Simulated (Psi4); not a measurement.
**CHBr (SMILES [CH]Br): levels of theory compared**

Aim: a comparison of 3 runs (UB2GP-PLYP/cc-pVDZ-DK, UPW86PBE/aug-cc-pVTZ-DK) of CHBr. 

Program for the calculation: Psi4 1.11.

4 further runs of the same task are left out: 1 that didn't finish, 3 set aside as unsound or not needed.

**1. The structure to begin with**

CHBr: 3 atoms, total charge 0, spin state triplet. SMILES: `[CH]Br`. Geometry: relaxed at GFN2-xTB.

Bond lengths: C1–Br2 1.787 Å, C1–H3 1.068 Å. Angles: Br2–C1–H3 126.6°.

**2. The energy at UB2GP-PLYP/cc-pVDZ-DK (DKH2, density fitting for correlation) (run 1)**

Input file chbr.inp:

```
memory 1.6 GB

molecule {
  0 3
  C     -0.278470    -0.341340    -0.186950
  Br     1.257870    -0.061580     0.682540
  H     -0.979400     0.402920    -0.495590
}

set reference uks
set scf_type pk
set freeze_core true
set level_shift 0.3
set maxiter 80
set relativistic dkh
set dkh_order 2

energy('b2gpplyp/cc-pVDZ-DK')
print_variables()
```

Started as:

```sh
$ psi4 chbr.inp chbr.out -n 1
```

chbr.out:

```text
[...]
  Running in cs symmetry.
[...]
  Nuclear repulsion =   72.351772955739790
[...]
  Multiplicity = 3
[...]
  Nalpha       = 22
  Nbeta        = 20
[...]
    Number of basis functions: 46
[...]
   @UKS iter   1: -2643.76400985448163   -1.76682e+00   1.47435e-02 DIIS/ADIIS/SHIFT
[...]
   @UKS iter  10: -2643.86277577757892   -4.60795e-09   3.72968e-07 DIIS
[...]
   @S^2 Observed:                2.012546476E+00
[...]
    Orbital Energies [Eh]
    ---------------------
    Alpha Occupied:
       1Ap  -494.918187     2Ap   -65.893862     3Ap   -58.017387
       1App  -58.015726     4Ap   -58.015558     5Ap   -10.865103
       6Ap    -9.683112     7Ap    -7.142301     8Ap    -7.133213
       2App   -7.133176     9Ap    -2.911768    10Ap    -2.907983
       3App   -2.907901     4App   -2.898571    11Ap    -2.898571
      12Ap    -1.019732    13Ap    -0.786887    14Ap    -0.544265
       5App   -0.455342    15Ap    -0.451454    16Ap    -0.340632
       6App   -0.300432
    Alpha Virtual:
      17Ap     0.100579    18Ap     0.176509    19Ap     0.476721
[...]
  @UKS Final Energy: -2643.86277577757892
   => Energetics <=
    Nuclear Repulsion Energy =             72.3517729557397899
    One-Electron Energy =               -3818.1133424442873547
    Two-Electron Energy =                1137.0369062423781088
    DFT Exchange-Correlation Energy =     -35.1381125314091918
    Empirical Dispersion Energy =           0.0000000000000000
    VV10 Nonlocal Energy =                  0.0000000000000000
    Total Energy =                      -2643.8627757775784630
[...]
 Multipole Moments:
 ------------------------------------------------------------------------------------
     Multipole            Electronic (a.u.)      Nuclear  (a.u.)        Total (a.u.)
 ------------------------------------------------------------------------------------
 L = 1.  Multiply by 2.5417464519 to convert [e a0] to [Debye]
 Dipole X            :          4.1435798           -4.3033250           -0.1597452
 Dipole Y            :          0.0486760            0.2008751            0.2495511
 Dipole Z            :          0.0000000            0.0000000            0.0000000
 Magnitude           :                                                    0.2963010
[...]
```

Wall time 5.4 s (1 thread of Intel Xeon 6975P-C (Granite Rapids), shared host); peak memory 0.48 GiB.

**3. The charge distribution at UPW86PBE/aug-cc-pVTZ-DK (density fitting) (run 2)**

Input file chbr.py:

```python
import psi4

psi4.set_memory(1600000000)
psi4.set_num_threads(1)
psi4.core.set_output_file('output.dat', False)

m = psi4.geometry("""
0 3
C     -0.52623203    -0.64503912    -0.35328430
Br     2.37702980    -0.11636933     1.28981367
H     -1.85079777     0.76140845    -0.93652937
units au
""")

psi4.set_options(dict(reference='uks'))

e, wfn = psi4.energy('pw86pbe/aug-cc-pVTZ-DK', molecule=m, return_wfn=True)
psi4.oeprop(wfn, 'MULTIPOLE(3)', 'QUADRUPOLE', title='PW86PBE')
print(f'total energy {e:.8f} hartree = {e * 27.211386:.5f} eV')
```

Started as:

```sh
$ python chbr.py
```

output.dat:

```text
[...]
  Running in cs symmetry.
[...]
  Nuclear repulsion =   72.351772997075670
[...]
  Multiplicity = 3
[...]
  Nalpha       = 22
  Nbeta        = 20
[...]
    Number of basis functions: 128
[...]
   @DF-UKS iter   1: -2590.99531430697334   -1.11170e+00   1.41337e-02 DIIS/ADIIS
[...]
   @DF-UKS iter  10: -2591.52651473652168   -4.02645e-07   9.70569e-07 DIIS
[...]
   @S^2 Observed:                2.005930590E+00
[...]
    Orbital Energies [Eh]
    ---------------------
    Alpha Occupied:
       1Ap  -470.712739     2Ap   -60.460409     3Ap   -55.477417
       4Ap   -55.473563     1App  -55.473331     5Ap    -9.986523
       6Ap    -8.278205     7Ap    -6.330102     8Ap    -6.320839
       2App   -6.320296     9Ap    -2.549064    10Ap    -2.546555
       3App   -2.546132     4App   -2.539310    11Ap    -2.539308
      12Ap    -0.774252    13Ap    -0.577832    14Ap    -0.415354
      15Ap    -0.330109     5App   -0.329493    16Ap    -0.227602
       6App   -0.184788
    Alpha Virtual:
      17Ap    -0.034688    18Ap    -0.013194    19Ap     0.028420
[...]
  @DF-UKS Final Energy: -2591.52651473652168
   => Energetics <=
    Nuclear Repulsion Energy =             72.3517729970756704
    One-Electron Energy =               -3757.8302348890929352
    Two-Electron Energy =                1192.3213467095054057
    DFT Exchange-Correlation Energy =     -98.3693995540096751
    Empirical Dispersion Energy =           0.0000000000000000
    VV10 Nonlocal Energy =                  0.0000000000000000
    Total Energy =                      -2591.5265147365216762
[...]
 Multipole Moments:
 ------------------------------------------------------------------------------------
     Multipole            Electronic (a.u.)      Nuclear  (a.u.)        Total (a.u.)
 ------------------------------------------------------------------------------------
 L = 1.  Multiply by 2.5417464519 to convert [e a0] to [Debye]
 Dipole X            :          4.3078350           -4.3033250            0.0045100
 Dipole Y            :          0.0732293            0.2008751            0.2741044
 Dipole Z            :          0.0000000            0.0000000            0.0000000
 Magnitude           :                                                    0.2741415
 L = 2.  Multiply by 1.3450342976 to convert [e a0^2] to [Debye ang]
 Quadrupole XX       :        -92.2905717           75.3913773          -16.8991944
 Quadrupole XY       :         -6.0920512            5.0319806           -1.0600705
[...]
```

The script printed:

```text
total energy -2591.52651474 hartree = -70519.02832 eV
```

Wall time 7.8 s (1 thread of Intel Xeon 6975P-C (Granite Rapids), shared host); peak memory 0.88 GiB.

**4. The charge distribution at UPW86PBE/aug-cc-pVTZ-DK (sfX2C, density fitting) (run 3)**

Input file calc.py:

```python
import psi4

psi4.set_memory('1600 MB')
psi4.set_num_threads(1)
psi4.core.set_output_file('chbr.out', False)

geom = psi4.geometry("""
0 3
C     -0.278470    -0.341340    -0.186950
Br     1.257870    -0.061580     0.682540
H     -0.979400     0.402920    -0.495590
""")

options = {'basis': 'aug-cc-pVTZ-DK', 'reference': 'uks', 'relativistic': 'x2c'}
psi4.set_options(options)

E, wfn = psi4.energy('pw86pbe', return_wfn=True)
psi4.oeprop(wfn, 'MULTIPOLE(3)', 'QUADRUPOLE', title='PW86PBE')
print(f'pw86pbe energy: {E:.10f} Eh')
for k, v in sorted(psi4.core.scalar_variables().items()):
    print(f'{k:45s} {v:18.10f}')
```

Started as:

```sh
$ python calc.py
```

chbr.out:

```text
[...]
  Running in cs symmetry.
[...]
  Nuclear repulsion =   72.351772955739790
[...]
  Multiplicity = 3
[...]
  Nalpha       = 22
  Nbeta        = 20
[...]
    Number of basis functions: 128
[...]
    WARNING: The X2C and Dirac Hamiltonians have substatially different eigenvalues!
             This is probably caused by the recontraction of the basis set.
[...]
   @DF-UKS iter   1: -2644.48738598055115   -1.34390e+00   1.55926e-02 ADIIS/DIIS
[...]
   @DF-UKS iter  10: -2645.03641882788816   -1.97268e-07   7.72369e-07 DIIS
[...]
   @S^2 Observed:                2.005884819E+00
[...]
    Orbital Energies [Eh]
    ---------------------
    Alpha Occupied:
       1Ap  -489.055044     2Ap   -63.692798     3Ap   -56.170282
       4Ap   -56.167275     1App  -56.167113     5Ap    -9.987408
       6Ap    -8.770283     7Ap    -6.395994     8Ap    -6.386542
       2App   -6.385985     9Ap    -2.465161    10Ap    -2.462538
       3App   -2.462086     4App   -2.455008    11Ap    -2.455006
      12Ap    -0.803684    13Ap    -0.585846    14Ap    -0.414585
      15Ap    -0.327488     5App   -0.326672    16Ap    -0.225874
       6App   -0.182853
    Alpha Virtual:
      17Ap    -0.035476    18Ap    -0.015210    19Ap     0.029417
[...]
  @DF-UKS Final Energy: -2645.03641882788816
   => Energetics <=
    Nuclear Repulsion Energy =             72.3517729557397899
    One-Electron Energy =               -3816.6379196788075205
    Two-Electron Energy =                1198.0466114250989449
    DFT Exchange-Correlation Energy =     -98.7968835299193131
    Empirical Dispersion Energy =           0.0000000000000000
    VV10 Nonlocal Energy =                  0.0000000000000000
    Total Energy =                      -2645.0364188278881556
[...]
 Multipole Moments:
 ------------------------------------------------------------------------------------
     Multipole            Electronic (a.u.)      Nuclear  (a.u.)        Total (a.u.)
 ------------------------------------------------------------------------------------
 L = 1.  Multiply by 2.5417464519 to convert [e a0] to [Debye]
 Dipole X            :          4.3450341           -4.3033250            0.0417091
 Dipole Y            :          0.0792721            0.2008751            0.2801472
 Dipole Z            :          0.0000000            0.0000000            0.0000000
 Magnitude           :                                                    0.2832350
 L = 2.  Multiply by 1.3450342976 to convert [e a0^2] to [Debye ang]
 Quadrupole XX       :        -92.1126703           75.3913775          -16.7212929
 Quadrupole XY       :         -6.0943926            5.0319805           -1.0624121
[...]
```

On the terminal:

```text
pw86pbe energy: -2645.0364188279 Eh
CURRENT ENERGY                                  -2645.0364188279
CURRENT REFERENCE ENERGY                        -2645.0364188279
DD SOLVATION ENERGY                                 0.0000000000
DFT FUNCTIONAL TOTAL ENERGY                     -2645.0364188279
DFT TOTAL ENERGY                                -2645.0364188279
DFT VV10 ENERGY                                     0.0000000000
DFT XC ENERGY                                     -98.7968835299
GRID ELECTRONS ALPHA                               21.9999975626
GRID ELECTRONS BETA                                19.9999970652
GRID ELECTRONS TOTAL                               41.9999946279
NUCLEAR REPULSION ENERGY                           72.3517729557
ONE-ELECTRON ENERGY                             -3816.6379196788
PCM POLARIZATION ENERGY                             0.0000000000
PE ENERGY                                           0.0000000000
SCF ITERATION ENERGY                            -2645.0364188279
SCF ITERATIONS                                     10.0000000000
SCF TOTAL ENERGY                                -2645.0364188279
TWO-ELECTRON ENERGY                              1198.0466114251
XC GRID RADIAL POINTS                              75.0000000000
XC GRID SPHERICAL POINTS                          302.0000000000
XC GRID TOTAL POINTS                            66558.0000000000
```

Run time: 8.4 s. Hardware: 1 thread of Intel Xeon 6975P-C (Granite Rapids), shared host; peak memory 0.88 GiB.

**5. All runs side by side**

| run | level | task | integrals | energy (Eh) | HOMO energy (eV) | LUMO energy (eV) | ⟨S²⟩ | wall time |
| --- | --- | --- | --- | --- | --- | --- | --- | --- |
| 1 | UB2GP-PLYP/cc-pVDZ-DK (DKH2, density fitting for correlation) | energy | pk | -2643.955234 | -8.18 | -0.02 | 2.013 | 5.4 s |
| 2 | UPW86PBE/aug-cc-pVTZ-DK (density fitting) | properties | df | -2591.526515 | -5.03 | -3.88 | 2.006 | 7.8 s |
| 3 | UPW86PBE/aug-cc-pVTZ-DK (sfX2C, density fitting) | properties | df | -2645.036419 | -4.98 | -3.84 | 2.006 | 8.4 s |

**6. Outcome**

| quantity | value |
| --- | --- |
| run 3: total energy | -2645.03642 Eh |
| run 3: dipole moment | 0.72 D |
| run 3: HOMO energy (highest over α and β) | -4.98 eV |
| run 3: LUMO energy (lowest over α and β) | -3.84 eV |
| run 3: ⟨S²⟩ | 2.006 |

What this shows: Totals of different functionals can't be ranked against each other. Some runs of one species differ in core potentials or relativity; totals across that change don't compare. In run 2 relativity is left out where basis or elements ask for it. All runs together took 22 s, the longest 8.4 s.
